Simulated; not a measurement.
# ZrCuGe2: a trial structure relaxed, part 3 of 4

Where does ZrCuGe2 go from the start given, MAX phase (211) type (P6_3/mmc, No. 194)?

DFT PBE, scalar-relativistic, plane waves, PAW. The steps go on from the part before.

### Step 5. Changing settings: mp_grid.grid [15, 15, 2], xc rpbe

input.yaml reads:

```yaml
crystal:
  lattice:
    - [3.0535495216, 0.0, 0.0]
    - [-1.5267747608, 2.6444514574, 0.0]
    - [0.0, 0.0, 17.3681335058]
  atoms:
    - { symbol: Zr, position: [0.3333333333, 0.6666666667, 0.75] }
    - { symbol: Zr, position: [0.6666666667, 0.3333333333, 0.25] }
    - { symbol: Cu, position: [0.0, 0.0, 0.5] }
    - { symbol: Cu, position: [0.0, 0.0, 0.0] }
    - { symbol: Ge, position: [0.3333333333, 0.6666666667, 0.3872069098] }
    - { symbol: Ge, position: [0.6666666667, 0.3333333333, 0.8872069098] }
    - { symbol: Ge, position: [0.6666666667, 0.3333333333, 0.6127930902] }
    - { symbol: Ge, position: [0.3333333333, 0.6666666667, 0.1127930902] }
basis:
  ecutwfc: 420
kpoints:
  mp_grid: { grid: [15, 15, 2] }
hamiltonian:
  xc: rpbe
scf:
  occupations: { method: gaussian, width: 0.1 }
output:
  forces: true
  eigenvalues: true
  stress: true
```

Run with:

```
dft run input.yaml --threads 1 --pin off --max-ram 2560MiB --backend cpu --events-out ev --progress --plain --runs-dir out
```

What it wrote, shortened:

```text
Warning: RAYON_NUM_THREADS=1 ignored (pool sized by the plan → 1); use --threads N
[...]
Pseudopotentials: kind: paw
Pseudopotential: Zr, paw, valence charge 12, recommended cutoff 420 eV (normal), Zr.paw
Pseudopotential: Cu, paw, valence charge 19, recommended cutoff 420 eV (normal), Cu.paw
Pseudopotential: Ge, paw, valence charge 14, recommended cutoff 420 eV (normal), Ge.paw
Functional definition: RPBE
[...]
Crystal: 8 atoms, lattice volume = 140.247 Å³
[...]
  atom   5  Ge     0.00000000     0.00000000    -0.05290152
  atom   6  Ge     0.00000000    -0.00000000    -0.05290152
  atom   7  Ge     0.00000000    -0.00000000     0.05290152
  atom   8  Ge     0.00000000     0.00000000     0.05290152
[...]
--- Stress (GPa, compression-positive) ---
        2.441233      -0.000000       0.000000
        0.000000       2.441233       0.000000
        0.000000       0.000000       2.703260
  P = ⅓ Tr σ = 2.5286 GPa (25.286 kbar)
--- Band table (eV; the first three rows and the last of 54) ---
[...]
```

Wall time 24 s (1 thread of Arm Neoverse V2, shared host); peak memory 0.68 GiB.

| run | ending | energy change | pressure (GPa) | gap (eV) | force (eV/Å) | cycles | time |
| --- | --- | --- | --- | --- | --- | --- | --- |
| step 4 | converged | - | 0.0 | 0.00 | 0.01 | - | 1.7 min |
| variant | converged | not comparable | 2.5 | 0.00 | 0.05 | 8 | 24 s |

Total energies don't compare across a change of functional; the pressure goes from 0.0 to 2.5 GPa and the largest force goes from 0.01 to 0.05 eV/Å. The k-point mesh changed too.

### Step 6. Relaxation repeated

input.yaml reads:

```yaml
crystal:
  lattice:
    - [3.0535495216, 0.0, 0.0]
    - [-1.5267747608, 2.6444514574, 0.0]
    - [0.0, 0.0, 17.3681335058]
  atoms:
    - { symbol: Zr, position: [0.3333333333, 0.6666666667, 0.75] }
    - { symbol: Zr, position: [0.6666666667, 0.3333333333, 0.25] }
    - { symbol: Cu, position: [0.0, 0.0, 0.5] }
    - { symbol: Cu, position: [0.0, 0.0, 0.0] }
    - { symbol: Ge, position: [0.3333333333, 0.6666666667, 0.3872069098] }
    - { symbol: Ge, position: [0.6666666667, 0.3333333333, 0.8872069098] }
    - { symbol: Ge, position: [0.6666666667, 0.3333333333, 0.6127930902] }
    - { symbol: Ge, position: [0.3333333333, 0.6666666667, 0.1127930902] }
basis:
  ecutwfc: 420
kpoints:
  mp_grid: { grid: [12, 12, 4] }
hamiltonian:
  xc: pbe
scf:
  occupations: { method: gaussian, width: 0.1 }
output:
  forces: true
  stress: true
  eigenvalues: true
relax:
  adjacent_minimum: "off"
  f_tol: 0.01
  max_steps: 80
  cell: { stress_tol: 0.05 }
```

Run with:

```
dft run input.yaml --threads 1 --pin off --max-ram 2560MiB --backend cpu --events-out ev --progress --plain --runs-dir out
```

What it wrote:

```text
Warning: RAYON_NUM_THREADS=1 ignored (pool sized by the plan → 1); use --threads N
Engine: dft, aarch64-unknown-linux-gnu
Pseudopotentials: kind: paw
Pseudopotential: Zr, paw, valence charge 12, recommended cutoff 420 eV (normal), Zr.paw
Pseudopotential: Cu, paw, valence charge 19, recommended cutoff 420 eV (normal), Cu.paw
Pseudopotential: Ge, paw, valence charge 14, recommended cutoff 420 eV (normal), Ge.paw
Functional definition: PBE
  parameter kappa = 0.804
  parameter beta = 0.06672455060314922
  exchange = pbe_x(kappa = kappa, mu = beta*pi^2/3)
  correlation = pbe_c(beta = beta)
Crystal: 8 atoms, lattice volume = 140.247 Å³
Basis set: ecut = 420 eV, 2723 PW (Γ), exchange–correlation on 48×48×240 points (8 copies of the dense FFT grid, shifted against one another)
Bands: 71, of which v1, the nominal top of the filled ones, is band 59 counted from 1 (58 counted from 0)
Symmetry: 24 space group operations
Space group: P63/mmc (ITA 194), of the structure as read, at distance tolerance 5.2e-5 Å
k-points: 57 of 576
Non-local potential: Zr, projectors of the file, l = 0: 3, l = 1: 2, l = 2: 2, l = 3: 2
Non-local potential: Cu, projectors of the file, l = 0: 3, l = 1: 2, l = 2: 3, l = 3: 1
Non-local potential: Ge, projectors of the file, l = 0: 2, l = 1: 2, l = 2: 3, l = 3: 1
PAW form: soft (Blöchl's): semilocal exchange-correlation on the pseudo side does not see the compensation charge
PAW one-centre angular grid: Zr, 590 points (default); XC on 64 Gauss nodes
PAW one-centre angular grid: Cu, 590 points (default); XC on 64 Gauss nodes
PAW one-centre angular grid: Ge, 590 points (default); XC on 64 Gauss nodes
Initial density: superposition of atomic densities (neutral atoms: chi_scale 0, normalization atom), corrected by the library's trained network
Initial wavefunctions: pseudopotential atomic-orbital guess
Functional: x = pbe(κ = 0.804, μ = 0.2195149727645171), c = pbe(β = 0.06672455060314922)
SCF iter   1: F=—  HF=-38798.349927 eV  |F-HF|=—  |Δ(HF+E_count)|=         —  Δρ=4.07e-3  dr2=7.06e-2  ethr=1.77e-3  ⟨swp⟩=5.8  Hψ=12850  notcnv=0  defer=9
preconditioner: auto → Kerker (q_TF=auto, 2.651 Å⁻¹)  [metal: Δε(μ)=0.016 eV  Ē_g=17.698 eV  σ=0.100 eV  W_gap=0.09  n_scr=56 (ndim 8)  ℏωp=31.0 eV  f_vac=0.000  D(μ)=6.28/eV (n_scr^D=68)]
SCF iter   2: F=—  HF=-38798.346348 eV  |F-HF|=—  |Δ(HF+E_count)|=   3.58e-3  Δρ=2.37e-3  dr2=2.30e-2  ethr=5.98e-5  ⟨swp⟩=1.0  Hψ=4675  notcnv=0  defer=11
SCF iter   3: F=—  HF=-38798.343743 eV  |F-HF|=—  |Δ(HF+E_count)|=   2.61e-3  Δρ=1.18e-3  dr2=1.46e-3  ethr=1.95e-5  ⟨swp⟩=2.1  Hψ=4642  notcnv=0  defer=11
SCF iter   4: F=—  HF=-38798.343345 eV  |F-HF|=—  |Δ(HF+E_count)|=   3.98e-4  Δρ=3.93e-4  dr2=3.90e-4  ethr=1.24e-6  ⟨swp⟩=2.0  Hψ=6910  notcnv=0  defer=11
SCF iter   5: F=—  HF=-38798.343315 eV  |F-HF|=—  |Δ(HF+E_count)|=   2.99e-5  Δρ=8.27e-5  dr2=2.91e-5  ethr=3.31e-7  ⟨swp⟩=1.6  Hψ=3848  notcnv=0  defer=11
SCF iter   6: F=—  HF=-38798.343281 eV  |F-HF|=—  |Δ(HF+E_count)|=   3.37e-5  Δρ=2.37e-5  dr2=2.84e-6  ethr=2.47e-8  ⟨swp⟩=2.1  Hψ=4775  notcnv=0  defer=11
SCF iter   7: F=—  HF=-38798.343281 eV  |F-HF|=—  |Δ(HF+E_count)|=   3.47e-8  Δρ=1.90e-5  dr2=4.76e-7  ethr=2.41e-9  ⟨swp⟩=2.0  Hψ=6183  notcnv=0  defer=11
SCF iter   8: F=-38798.343281 eV  HF=-38798.343281 eV  |F-HF|=1.57e-8  |Δ(HF+E_count)|=   4.93e-7  Δρ=4.37e-6  dr2=5.22e-8  ethr=8.47e-11  ⟨swp⟩=8.1  Hψ=16125  notcnv=0
SCF 1 converged in 8 iterations: F = -38798.343281 eV  dr2 = 5.22e-8
relax step   1: F+E_penalty+E_count = -38798.34328095 eV  Δ(F+E_penalty+E_count) = +0.000e0 eV  max|allowed force component| = 6.595e-3 eV/Å  Δτ_max = 0.0000 Å  P = +0.003 GPa  Ω = 140.247 Å³  (8 SCF iters, dr2 threshold 1.00e-7 eV, accepted)
Crystal: 8 atoms, lattice volume = 140.333 Å³
Basis set: ecut = 420 eV, 2721 PW (Γ), exchange–correlation on 48×48×240 points (8 copies of the dense FFT grid, shifted against one another)
Initial density: handed on by an earlier stage of this run
Initial wavefunctions: those handed on with the density
iter 1 solved again at ethr=3.40e-7 eV; its pass at ethr=3.10e-3 eV (dr2=4.02e-4 eV) is discarded
SCF iter   1: F=—  HF=-38798.343392 eV  |F-HF|=—  |Δ(HF+E_count)|=         —  Δρ=3.32e-4  dr2=4.30e-4  ethr=3.40e-7  ⟨swp⟩=2.1  Hψ=16304  notcnv=0
preconditioner: auto → Kerker (q_TF=auto, 2.651 Å⁻¹)  [metal: Δε(μ)=0.004 eV  Ē_g=17.702 eV  σ=0.100 eV  W_gap=0.02  n_scr=56 (ndim 8)  ℏωp=31.0 eV  f_vac=0.000  D(μ)=6.98/eV (n_scr^D=82)]
SCF iter   2: F=—  HF=-38798.343363 eV  |F-HF|=—  |Δ(HF+E_count)|=   2.93e-5  Δρ=1.84e-4  dr2=1.22e-4  ethr=3.40e-7  ⟨swp⟩=1.0  Hψ=4047  notcnv=0
SCF iter   3: F=—  HF=-38798.343351 eV  |F-HF|=—  |Δ(HF+E_count)|=   1.17e-5  Δρ=1.00e-4  dr2=9.19e-6  ethr=1.03e-7  ⟨swp⟩=2.0  Hψ=4874  notcnv=0
SCF iter   4: F=—  HF=-38798.343310 eV  |F-HF|=—  |Δ(HF+E_count)|=   4.12e-5  Δρ=2.71e-5  dr2=2.42e-6  ethr=7.78e-9  ⟨swp⟩=2.0  Hψ=7341  notcnv=0
SCF iter   5: F=—  HF=-38798.343310 eV  |F-HF|=—  |Δ(HF+E_count)|=   2.03e-7  Δρ=1.12e-5  dr2=3.98e-7  ethr=2.05e-9  ⟨swp⟩=1.6  Hψ=4152  notcnv=0
SCF iter   6: F=-38798.343310 eV  HF=-38798.343310 eV  |F-HF|=2.33e-8  |Δ(HF+E_count)|=   3.21e-8  Δρ=1.94e-6  dr2=1.57e-8  ethr=6.27e-11  ⟨swp⟩=4.2  Hψ=12028  notcnv=0
SCF 2 converged in 6 iterations: F = -38798.343310 eV  dr2 = 1.57e-8
relax step   2: F+E_penalty+E_count = -38798.34330955 eV  Δ(F+E_penalty+E_count) = -2.860e-5 eV  max|allowed force component| = 1.429e-2 eV/Å  Δτ_max = 0.0020 Å  P = -0.020 GPa  Ω = 140.333 Å³  energy of the carried Pulay correction = -2.334e-5 eV  (6 SCF iters, dr2 threshold 7.40e-8 eV, accepted)
Crystal: 8 atoms, lattice volume = 140.294 Å³
iter 1 solved again at ethr=7.44e-8 eV; its pass at ethr=3.10e-3 eV (dr2=8.77e-5 eV) is discarded
SCF iter   1: F=—  HF=-38798.343477 eV  |F-HF|=—  |Δ(HF+E_count)|=         —  Δρ=1.71e-4  dr2=9.43e-5  ethr=7.44e-8  ⟨swp⟩=2.1  Hψ=16114  notcnv=0
preconditioner: auto → Kerker (q_TF=auto, 2.651 Å⁻¹)  [metal: Δε(μ)=0.002 eV  Ē_g=17.703 eV  σ=0.100 eV  W_gap=0.01  n_scr=56 (ndim 8)  ℏωp=31.0 eV  f_vac=0.000  D(μ)=6.90/eV (n_scr^D=70)]
SCF iter   2: F=—  HF=-38798.343409 eV  |F-HF|=—  |Δ(HF+E_count)|=   6.82e-5  Δρ=8.59e-5  dr2=2.35e-5  ethr=7.44e-8  ⟨swp⟩=1.0  Hψ=4047  notcnv=0
SCF iter   3: F=—  HF=-38798.343437 eV  |F-HF|=—  |Δ(HF+E_count)|=   2.78e-5  Δρ=6.74e-5  dr2=4.43e-6  ethr=1.99e-8  ⟨swp⟩=2.0  Hψ=4969  notcnv=0
SCF iter   4: F=—  HF=-38798.343436 eV  |F-HF|=—  |Δ(HF+E_count)|=   1.07e-6  Δρ=1.19e-5  dr2=4.72e-7  ethr=3.75e-9  ⟨swp⟩=2.0  Hψ=7336  notcnv=0
SCF iter   5: F=—  HF=-38798.343436 eV  |F-HF|=—  |Δ(HF+E_count)|=   3.39e-8  Δρ=6.24e-6  dr2=8.70e-8  ethr=4.00e-10  ⟨swp⟩=2.0  Hψ=4489  notcnv=0
SCF iter   6: F=-38798.343436 eV  HF=-38798.343436 eV  |F-HF|=5.33e-9  |Δ(HF+E_count)|=   8.48e-9  Δρ=9.42e-7  dr2=3.54e-9  ethr=2.01e-11  ⟨swp⟩=4.1  Hψ=11642  notcnv=0
SCF 3 converged in 6 iterations: F = -38798.343436 eV  dr2 = 3.54e-9
relax step   3: F+E_penalty+E_count = -38798.34343556 eV  Δ(F+E_penalty+E_count) = -1.260e-4 eV  max|allowed force component| = 2.057e-3 eV/Å  Δτ_max = 0.0013 Å  P = -0.009 GPa  Ω = 140.294 Å³  energy of the carried Pulay correction = -1.278e-5 eV  (6 SCF iters, dr2 threshold 2.37e-8 eV, accepted)
Initial wavefunctions: pseudopotential atomic-orbital guess (no wavefunctions were taken with the density)
iter 1 solved again at ethr=1.67e-8 eV; its pass at ethr=3.10e-3 eV (dr2=1.97e-5 eV) is discarded
SCF iter   1: F=—  HF=-38798.343469 eV  |F-HF|=—  |Δ(HF+E_count)|=         —  Δρ=2.19e-6  dr2=3.72e-9  ethr=1.67e-8  ⟨swp⟩=3.1  Hψ=24052  notcnv=0
preconditioner: auto → Kerker (q_TF=auto, 2.651 Å⁻¹)  [metal: Δε(μ)=0.005 eV  Ē_g=17.701 eV  σ=0.100 eV  W_gap=0.03  n_scr=56 (ndim 8)  ℏωp=31.0 eV  f_vac=0.000  D(μ)=6.93/eV (n_scr^D=82)]
SCF iter   2: F=—  HF=-38798.343444 eV  |F-HF|=—  |Δ(HF+E_count)|=   2.54e-5  Δρ=1.32e-6  dr2=1.62e-9  ethr=3.15e-12  ⟨swp⟩=3.0  Hψ=9979  notcnv=0
SCF iter   3: F=—  HF=-38798.343444 eV  |F-HF|=—  |Δ(HF+E_count)|=  4.15e-10  Δρ=5.55e-7  dr2=7.87e-10  ethr=1.37e-12  ⟨swp⟩=1.3  Hψ=4097  notcnv=0
SCF iter   4: F=—  HF=-38798.343444 eV  |F-HF|=—  |Δ(HF+E_count)|=  5.09e-11  Δρ=1.51e-7  dr2=1.05e-10  ethr=1.00e-12  ⟨swp⟩=1.4  Hψ=4116  notcnv=0
iter 5 did not close the SCF: its close was put off for the readings that it lacked (scf_convergence_deferred on its scf_iter line)
SCF iter   5: F=-38798.343444 eV  HF=-38798.343444 eV  |F-HF|=8.00e-11  |Δ(HF+E_count)|=  7.28e-12  Δρ=1.96e-7  dr2=7.82e-11  ethr=1.00e-12  ⟨swp⟩=1.0  Hψ=4047  notcnv=0
iter 6 did not close the SCF: its close was put off for the readings that it lacked (scf_convergence_deferred on its scf_iter line)
SCF iter   6: F=-38798.343444 eV  HF=-38798.343444 eV  |F-HF|=0.00e0  |Δ(HF+E_count)|=  1.46e-11  Δρ=2.60e-8  dr2=1.86e-12  ethr=1.00e-12  ⟨swp⟩=1.0  Hψ=4047  notcnv=0
iter 7 did not close the SCF: its close was put off for the readings that it lacked (scf_convergence_deferred on its scf_iter line)
SCF iter   7: F=-38798.343444 eV  HF=-38798.343444 eV  |F-HF|=7.28e-12  |Δ(HF+E_count)|=  1.46e-11  Δρ=1.48e-8  dr2=2.42e-13  ethr=1.00e-12  ⟨swp⟩=1.0  Hψ=4047  notcnv=0
iter 8 did not close the SCF: its close was put off for the readings that it lacked (scf_convergence_deferred on its scf_iter line)
SCF iter   8: F=-38798.343444 eV  HF=-38798.343444 eV  |F-HF|=0.00e0  |Δ(HF+E_count)|=  1.46e-11  Δρ=8.54e-9  dr2=5.36e-14  ethr=1.00e-12  ⟨swp⟩=1.0  Hψ=4047  notcnv=0
SCF iter   9: F=-38798.343444 eV  HF=-38798.343444 eV  |F-HF|=7.28e-12  |Δ(HF+E_count)|=  7.28e-12  Δρ=2.20e-9  dr2=5.14e-15  ethr=1.00e-12  ⟨swp⟩=2.0  Hψ=9792  notcnv=0
SCF 4 converged in 9 iterations: F = -38798.343444 eV  dr2 = 5.14e-15
relax step   4: F+E_penalty+E_count = -38798.34344409 eV  Δ(F+E_penalty+E_count) = -8.529e-6 eV  max|allowed force component| = 2.057e-3 eV/Å  Δτ_max = 0.0000 Å  P = -0.009 GPa  Ω = 140.294 Å³  stress off target by 1.57e-2 GPa  SCF on the basis re-selected at this cell (its energy is not comparable with the rows above)  (9 SCF iters)
basis re-selected at this cell: Δ(F+E_penalty+E_count) = -8.529e-6 eV, ΔP = -0.000 GPa vs the last step (what re-selecting the basis moved, of the pressure what is left beyond the Pulay correction that the steps carried, after the strain that the cell walked since its last selection, with what the two solves' SCF thresholds leave and, on support functions, any second-order correction that the steps lacked; it is no measure of the basis error at this ecutwfc). This SCF's stress stands 1.57e-2 GPa from its target on what of the cell is left free (relax.cell.stress_tol is 5.00e-2 GPa) and its largest allowed force component is 2.06e-3 eV/Å (relax.f_tol is 1.00e-2 eV/Å): within both
SCF converged after 9 iterations
Free energy (F): -38798.343444 eV
Harris-Foulkes:  -38798.343444 eV  (|F-HF|=7.28e-12)
Internal energy: -38798.308818 eV  (E = F + TS)
E sigma→0 (E₀):  -38798.326131 eV
Entropy (-TS):   -0.034626 eV (-4.328 meV/atom)
Fermi energy:    13.352678 eV
--- Per-component energies (eV) ---
  E_band       = -1365.982937
  E_kinetic    = 1712.373441
  E_local      = -21132.319518  (includes V_loc(G=0)·N_el)
  E_nonlocal   = 2617.367002
  E_hartree    = 9313.933843
  E_xc         = -804.901615
  E_vxc        = -871.647226  (∫ρ·V_xc dr)
  E_paw        = -17315.361575  (= ΣΔE_a)
  E_vpaw       = -2319.626279  (= ΣTr[D̂ρ^β])
  E_aug_tail   = 0.001950  (compensation charges beyond the density's cutoff)
  E_ewald      = -13189.402347
  E_smearing   = -0.034626  (= −TS)
  E_closure    = -0.000000  (closes the sum)
  Σ components = -38798.343444   (vs F -38798.343444, Δ=0.00e0)
--- Forces (eV/Å), atoms counted from 1 ---
  atom   1  Zr    -0.00000000     0.00000000     0.00000000
  atom   2  Zr     0.00000000    -0.00000000    -0.00000000
  atom   3  Cu     0.00000000    -0.00000000     0.00000000
  atom   4  Cu     0.00000000    -0.00000000     0.00000000
  atom   5  Ge     0.00000000     0.00000000     0.00205703
  atom   6  Ge     0.00000000    -0.00000000     0.00205703
  atom   7  Ge     0.00000000    -0.00000000    -0.00205703
  atom   8  Ge     0.00000000     0.00000000    -0.00205703
  max |Σ_I F_I| component: 3.24e-17 eV/Å
--- Stress (GPa, compression-positive) ---
       -0.005930      -0.000000       0.000000
        0.000000      -0.005930       0.000000
        0.000000       0.000000      -0.015738
  P = ⅓ Tr σ = -0.0092 GPa (-0.092 kbar)
--- Band table (eV; the first three rows and the last of 57) ---
  k-point 0: bands = ["-99.2376", "-99.2376", "-56.7072", "-56.7072", "-56.5730", "-56.5730", "-56.5730", "-56.5730", "-35.1177", "-35.1177", "-13.2945", "-13.2945", "-12.5790", "-12.5790", "-12.5790", "-12.5790", "-11.0819", "-11.0819", "-11.0817", "-11.0817", "-11.0808", "-11.0808", "-11.0806", "-11.0806", "-10.9832", "-10.9811", "-10.9798", "-10.9777", "-10.9652", "-10.9652", "-10.9643", "-10.9643", "-10.9636", "-10.9636", "-10.9627", "-10.9627", "1.6720", "1.9400", "2.2663", "2.6694", "7.0063", "8.0075", "8.8060", "9.9532", "10.4110", "10.5304", "10.5304", "10.5304", "10.5304", "10.7420", "10.7420", "10.7421", "10.7421", "11.1066", "11.2574", "12.0929", "14.6658", "14.6658", "14.6688", "14.6688", "16.7847", "17.1097", "17.1097", "17.1143", "17.1143", "17.6877", "20.4291", "20.7245", "20.7245", "20.7587", "20.7587"]
  k-point 1: bands = ["-99.2376", "-99.2376", "-56.7072", "-56.7072", "-56.5730", "-56.5730", "-56.5730", "-56.5730", "-35.1177", "-35.1177", "-13.2945", "-13.2945", "-12.5790", "-12.5790", "-12.5790", "-12.5790", "-11.0819", "-11.0819", "-11.0817", "-11.0817", "-11.0808", "-11.0808", "-11.0806", "-11.0806", "-10.9830", "-10.9817", "-10.9792", "-10.9779", "-10.9651", "-10.9651", "-10.9645", "-10.9645", "-10.9634", "-10.9634", "-10.9628", "-10.9628", "1.6974", "1.8732", "2.3517", "2.6228", "7.1040", "7.7512", "9.0985", "9.8649", "10.4334", "10.5304", "10.5304", "10.5304", "10.5304", "10.7420", "10.7420", "10.7421", "10.7421", "10.7798", "11.5752", "12.0364", "14.6663", "14.6663", "14.6683", "14.6683", "16.8908", "17.1104", "17.1104", "17.1136", "17.1136", "17.5168", "20.6774", "20.7293", "20.7293", "20.7535", "20.7535"]
  k-point 2: bands = ["-99.2376", "-99.2376", "-56.7072", "-56.7072", "-56.5730", "-56.5730", "-56.5730", "-56.5730", "-35.1177", "-35.1177", "-13.2945", "-13.2945", "-12.5790", "-12.5790", "-12.5790", "-12.5790", "-11.0818", "-11.0818", "-11.0818", "-11.0818", "-11.0807", "-11.0807", "-11.0807", "-11.0807", "-10.9825", "-10.9825", "-10.9784", "-10.9784", "-10.9648", "-10.9648", "-10.9648", "-10.9648", "-10.9630", "-10.9630", "-10.9630", "-10.9630", "1.7700", "1.7700", "2.5013", "2.5013", "7.3749", "7.3749", "9.5557", "9.5557", "10.5286", "10.5286", "10.5304", "10.5304", "10.5304", "10.5304", "10.7421", "10.7421", "10.7421", "10.7421", "11.8637", "11.8637", "14.6673", "14.6673", "14.6673", "14.6673", "17.1120", "17.1120", "17.1120", "17.1120", "17.1743", "17.1743", "20.7412", "20.7412", "20.7412", "20.7412", "20.9855"]
  k-point 56: bands = ["-99.2370", "-99.2370", "-56.7062", "-56.7062", "-56.5790", "-56.5790", "-56.5790", "-56.5790", "-34.9309", "-34.9309", "-13.3861", "-13.3861", "-13.3728", "-13.3728", "-13.0675", "-13.0675", "-11.0491", "-11.0491", "-11.0484", "-11.0484", "-11.0481", "-11.0481", "-11.0443", "-11.0443", "-10.9931", "-10.9931", "-10.9921", "-10.9921", "-10.9871", "-10.9871", "-10.9786", "-10.9786", "-10.9343", "-10.9343", "-10.9296", "-10.9296", "6.6985", "6.6985", "6.8990", "6.8990", "9.2289", "9.2289", "9.5509", "9.5509", "9.7506", "9.7506", "10.2267", "10.2267", "10.4124", "10.4124", "10.4229", "10.4229", "11.3350", "11.3350", "11.4918", "11.4918", "11.8505", "11.8505", "13.0125", "13.0125", "13.2207", "13.2207", "13.8509", "13.8509", "14.4236", "14.4236", "16.3653", "16.3653", "16.3840", "16.3840", "18.3765"]
--- Relaxed structure (3 steps of the walk, 3 accepted, 1 SCFs on fresh bases) ---
  F+E_penalty+E_count = -38798.34344409 eV   max|allowed force component| = 2.057e-3 eV/Å   (the final SCF, on the basis selected at the relaxed cell)
  cell:  # Å, volume = 140.2939 Å³
    - [3.0559704683067537, 0.0, 0.0]
    - [-1.5279852341533768, 2.6465480587686767, 0.0]
    - [0.0, 0.0, 17.346424608931297]
  atoms:
    - { symbol: Zr, position: [0.33333333333333326, 0.6666666666666665, 0.7499999999999999] }
    - { symbol: Zr, position: [0.6666666666666665, 0.33333333333333326, 0.25] }
    - { symbol: Cu, position: [-4.872510189158893e-34, 2.8849518292499164e-34, 0.5] }
    - { symbol: Cu, position: [-4.7882845497119585e-34, 2.928573419896805e-34, -1.5606198733494313e-21] }
    - { symbol: Ge, position: [0.33333333333333326, 0.6666666666666665, 0.3871681521913862] }
    - { symbol: Ge, position: [0.6666666666666665, 0.33333333333333326, 0.8871681521913862] }
    - { symbol: Ge, position: [0.6666666666666665, 0.33333333333333326, 0.6128318478086138] }
    - { symbol: Ge, position: [0.33333333333333326, 0.6666666666666665, 0.11283184780861379] }
```

Run time: 2 min. Hardware: 1 thread of Arm Neoverse V2, shared host; peak memory 0.72 GiB.

Relaxation path:

```csv
step,E - E(step 1) (eV/cell),largest force component (eV/Å),pressure (GPa),volume (Å³)
1,0.0000,0.0066,0.00,140.25
2,0.0000,0.0143,-0.02,140.33
3,-0.0002,0.0021,-0.01,140.29
4,-0.0002,0.0021,-0.01,140.29
```

Step 1 is the start. Step 4 repeats the geometry before it on a plane-wave basis chosen anew for that cell, so its energy need not be comparable with the rows above.

|  | before | after | change |
| --- | --- | --- | --- |
| a (Å) | 3.054 | 3.056 | +0.1 % |
| b (Å) | 3.054 | 3.056 | +0.1 % |
| c (Å) | 17.368 | 17.346 | -0.1 % |
| volume (Å³/atom) | 17.53 | 17.54 | 0.0 % |
| shortest distance (Å) | 2.635 | 2.635 | 0.0 % |
| space group (0.01 Å) | P6_3/mmc | P6_3/mmc | same |

The run keeps the 24 symmetry operations of the start, so it could not have lowered the symmetry.

(Continued in part 4 of 4.)
